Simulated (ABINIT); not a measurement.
# Si3Ge (P6/mmm) in ABINIT: single point with LDA

Aim: the single point of Si3Ge with LDA.

Program: ABINIT 10.8.3 (patched build). These are calculated values, not measurements. Logs are shortened: lines on timing, memory, paths and dates and some standing lists are left out, and cuts for length are marked. The log counts tension as positive stress, the text compression.

## 1. The structure

It takes space group P6/mmm (No. 191, hexagonal). Conventional cell: a = 2.715 Å, b = 2.715 Å, c = 10.111 Å, α = 90.00°, β = 90.00°, γ = 120.00°. Si (site symmetry 6/mmm) is surrounded by 8 Si at 2.46 to 2.72 Å. Si (site symmetry 6mm) is surrounded by 7 Si at 2.46 to 2.72 Å and 1 Ge at 2.59 Å. Ge (site symmetry 6/mmm) is surrounded by 2 Si at 2.59 Å and 6 Ge at 2.71 to 2.72 Å.

The cell was built by a generator and needn't be a form met in nature.

## 2. Single point, LDA

Input file run.abi:

```
# Pseudopotentials
pp_dirpath "./"
pseudos "Si.upf, Ge.upf"

# Structure
acell 5.1306064284 5.1306081119 19.1062838529
rprim
     1.0000000000     0.0000000000     0.0000000000
    -0.4999998359     0.8660254985     0.0000000000
     0.0000000000     0.0000000000     1.0000000000
ntypat 2
znucl 14 32
natom 4
typat 1 1 1 2
xred
     0.0000000000     0.0000000000     0.5000000000
     0.0000000000     0.0000000000     0.7435600000
     0.0000000000     0.0000000000     0.2564400000
     0.0000000000     0.0000000000     0.0000000000

# Plane-wave basis
ecut 40.2

# k points
kptopt 1
ngkpt 8 8 2
nshiftk 1
shiftk 0.0 0.0 0.0

# Exchange and correlation
ixc 7

# Bands and occupations
nband 17
occopt 3
tsmear 0.05 eV

# SCF cycle
nstep 100
tolvrs 1.0e-10

# Output
iomode 3
prtwf 0
prtden 0
prteig 0
prtebands 0
enunit 2
prtvol 2
```

Potentials or basis: PseudoDojo NC SR LDA v0.4.1 standard.

Launch:

```
abinit run.abi > log 2>&1
```

run.abo:

```text
.Version 10.8.3 of ABINIT
 Symmetries : space group P6/m m m (#191); Bravais hP (primitive hexag.)
================================================================================
 Values of the parameters that define the memory need of the present run
     intxc =       0    ionmov =       0      iscf =       7    lmnmax =       6
     lnmax =       6     mgfft =     120  mpssoang =       3    mqgrid =    5454
     natom =       4  nloc_mem =       1    nspden =       1   nspinor =       1
    nsppol =       1      nsym =      24    n1xccc =    2501    ntypat =       2
    occopt =       3   xclevel =       1
       mpw =        5324          nfft =      108000          nkpt =          20
================================================================================
================================================================================

--------------------------------------------------------------------------------
------------- Echo of variables that govern the present computation ------------
--------------------------------------------------------------------------------
 -outvars: echo values of preprocessed input variables --------
            acell      5.1306072701E+00  5.1306072701E+00  1.9106283853E+01 Bohr
              amu      2.80855000E+01  7.26100000E+01
             ecut      4.02000000E+01 Hartree
           enunit           2
              ixc           7
         kptrlatt        8    0    0      0    8    0      0    0    2
          kptrlen      3.82125677E+01
            natom           4
            nband          17
            ngfft          30      30     120
             nkpt          20
            nstep         100
             nsym          24
           ntypat           2
           occopt           3
           prtden           0
        prtebands           0
           prteig           0
           prtvol           2
            prtwf           0
            rprim      1.0000000000E+00  0.0000000000E+00  0.0000000000E+00
                      -5.0000000000E-01  8.6602540378E-01  0.0000000000E+00
                       0.0000000000E+00  0.0000000000E+00  1.0000000000E+00
          spgroup         191
           tolvrs      1.00000000E-10
           tsmear      1.83746611E-03 Hartree
            typat      1  1  1  2
           xangst      0.0000000000E+00  0.0000000000E+00  5.0553049966E+00
                       0.0000000000E+00  0.0000000000E+00  7.5178451665E+00
                       0.0000000000E+00  0.0000000000E+00  2.5927648266E+00
[... 403 lines left out ...]
 -17.70394  -17.68942  -17.68942  -17.54107  -17.54107   -6.58757   -5.39843   -4.87745
  -1.84932    0.43013    6.16699    6.32944   14.71212   15.25951   16.10477   16.10477
  17.21690
 kpt#   2, nband= 17, wtk=  0.04688, kpt=  0.1250  0.0000  0.0000 (reduced coord)
 -17.70452  -17.67613  -17.66114  -17.55776  -17.54471   -6.17498   -4.98997   -4.47195
  -1.44470    0.81529    6.51750    6.66473   12.32405   14.01768   14.33954   14.66310
  15.08707
 kpt#   3, nband= 17, wtk=  0.04688, kpt=  0.2500  0.0000  0.0000 (reduced coord)
 -17.73291  -17.61894  -17.59746  -17.59229  -17.55348   -4.94039   -3.76639   -3.26458
  -0.23467    1.94400    7.26539    7.33008    8.00897    9.82357    9.88277   12.17644
  12.99330
 kpt#   4, nband= 17, wtk=  0.04688, kpt=  0.3750  0.0000  0.0000 (reduced coord)
 -17.76243  -17.63637  -17.56315  -17.56226  -17.52260   -2.91386   -1.74996   -1.29121
   1.76512    3.67071    3.70082    4.91419    4.95734    8.03219    9.76465    9.79174
  11.27229
 kpt#   5, nband= 17, wtk=  0.02344, kpt=  0.5000  0.0000  0.0000 (reduced coord)
[... 48 lines left out ...]
 -17.72142  -17.61917  -17.61767  -17.56558  -17.53772   -3.47685   -3.25208   -0.91464
  -0.30565    4.94076    5.23801    6.08247    6.44769    8.97780    9.27810    9.38572
   9.88585
 kpt#  18, nband= 17, wtk=  0.09375, kpt=  0.3750  0.1250  0.5000 (reduced coord)
 -17.73949  -17.64329  -17.57489  -17.55697  -17.51377   -1.09980   -0.95527    1.40091
   1.99411    2.44315    2.62049    4.68385    4.99803    7.29554    7.76176    8.51394
   9.06952
 kpt#  19, nband= 17, wtk=  0.04688, kpt=  0.2500  0.2500  0.5000 (reduced coord)
 -17.67708  -17.63088  -17.61181  -17.58734  -17.52269   -1.46003   -1.30666    1.04264
   1.63350    4.55802    4.72534    5.69232    5.99031    6.14103    6.21963    8.24531
   8.29926
 kpt#  20, nband= 17, wtk=  0.04688, kpt=  0.3750  0.2500  0.5000 (reduced coord)
 -17.66250  -17.63126  -17.60071  -17.56718  -17.55545    0.56336    0.77326    2.20865
   2.46171    3.12825    3.80081    4.58042    4.78528    4.87662    5.23716    7.17203
   7.21271
 Total charge density [el/Bohr^3]
)     Maximum=    2.0221E+00  at reduced coord.    0.8667    0.8667    0.9917
)Next maximum=    2.0221E+00  at reduced coord.    0.0000    0.8667    0.9917
)     Minimum=    8.0190E-05  at reduced coord.    0.0000    0.0000    0.0000
)Next minimum=    1.4566E-03  at reduced coord.    0.0000    0.0000    0.5000
   Integrated=    2.6000E+01

--- !EnergyTerms
iteration_state     : {dtset: 1, }
comment             : Components of total free energy in Hartree
kinetic             :  7.15641637573352E+01
hartree             :  5.10837434438585E+01
xc                  : -2.61527232341817E+01
Ewald energy        : -4.16379749075475E+01
psp_core            :  3.00292104894008E+00
local_psp           : -1.15476592634827E+02
non_local_psp       : -4.43672110852873E+01
internal            : -1.01983673611709E+02
'-kT*entropy'       : -6.25833418831977E-04
total_energy        : -1.01984299445128E+02
total_energy_eV     : -2.77513416322717E+03
band_energy         : -5.50529862404681E+00
...

 Cartesian components of stress tensor (hartree/bohr^3)
  sigma(1 1)=  9.47622994E-05  sigma(3 2)=  0.00000000E+00
  sigma(2 2)=  9.47622994E-05  sigma(3 1)=  0.00000000E+00
  sigma(3 3)=  2.72127053E-04  sigma(2 1)=  0.00000000E+00

-Cartesian components of stress tensor (GPa)         [Pressure= -4.5274E+00 GPa]
- sigma(1 1)=  2.78800310E+00  sigma(3 2)=  0.00000000E+00
- sigma(2 2)=  2.78800310E+00  sigma(3 1)=  0.00000000E+00
- sigma(3 3)=  8.00625432E+00  sigma(2 1)=  0.00000000E+00

== END DATASET(S) ==============================================================
================================================================================

 -outvars: echo values of variables after computation  --------
            acell      5.1306072701E+00  5.1306072701E+00  1.9106283853E+01 Bohr
           etotal     -1.0198429945E+02
            fcart     -0.0000000000E+00 -0.0000000000E+00 -0.0000000000E+00
                      -0.0000000000E+00 -0.0000000000E+00  3.9083407628E-03
                      -0.0000000000E+00 -0.0000000000E+00 -3.9083407628E-03
                      -0.0000000000E+00 -0.0000000000E+00 -0.0000000000E+00
            rprim      1.0000000000E+00  0.0000000000E+00  0.0000000000E+00
                      -5.0000000000E-01  8.6602540378E-01  0.0000000000E+00
                       0.0000000000E+00  0.0000000000E+00  1.0000000000E+00
           strten      9.4762299365E-05  9.4762299365E-05  2.7212705318E-04
                       0.0000000000E+00  0.0000000000E+00  0.0000000000E+00
           xangst      0.0000000000E+00  0.0000000000E+00  5.0553049966E+00
                       0.0000000000E+00  0.0000000000E+00  7.5178451665E+00
                       0.0000000000E+00  0.0000000000E+00  2.5927648266E+00
                       0.0000000000E+00  0.0000000000E+00  0.0000000000E+00
             xred      0.0000000000E+00  0.0000000000E+00  5.0000000000E-01
                       0.0000000000E+00  0.0000000000E+00  7.4356000000E-01
                       0.0000000000E+00  0.0000000000E+00  2.5644000000E-01
                       0.0000000000E+00  0.0000000000E+00  0.0000000000E+00
 Calculation completed.
```

Run time: 83 s. Hardware: 1 thread of Arm Neoverse V1, shared host; peak memory 0.1 GiB.

Results:

```yaml
Free_energy: -2775.1342 eV
Pressure: -4.5 GPa
Largest_force: 0.201 eV/Å
Band_gap_on_the_k_mesh: none (metal or under the smearing width)
Valence_electrons_inside_the_program's_atomic_spheres: Si 1.71, 1.69; Ge 11.57
```

Forces in eV/Å, atoms in the order of the input:
```
Si   0.000  0.000  0.000
Si   0.000  0.000  0.201
Si   0.000  0.000 -0.201
Ge   0.000  0.000  0.000
```
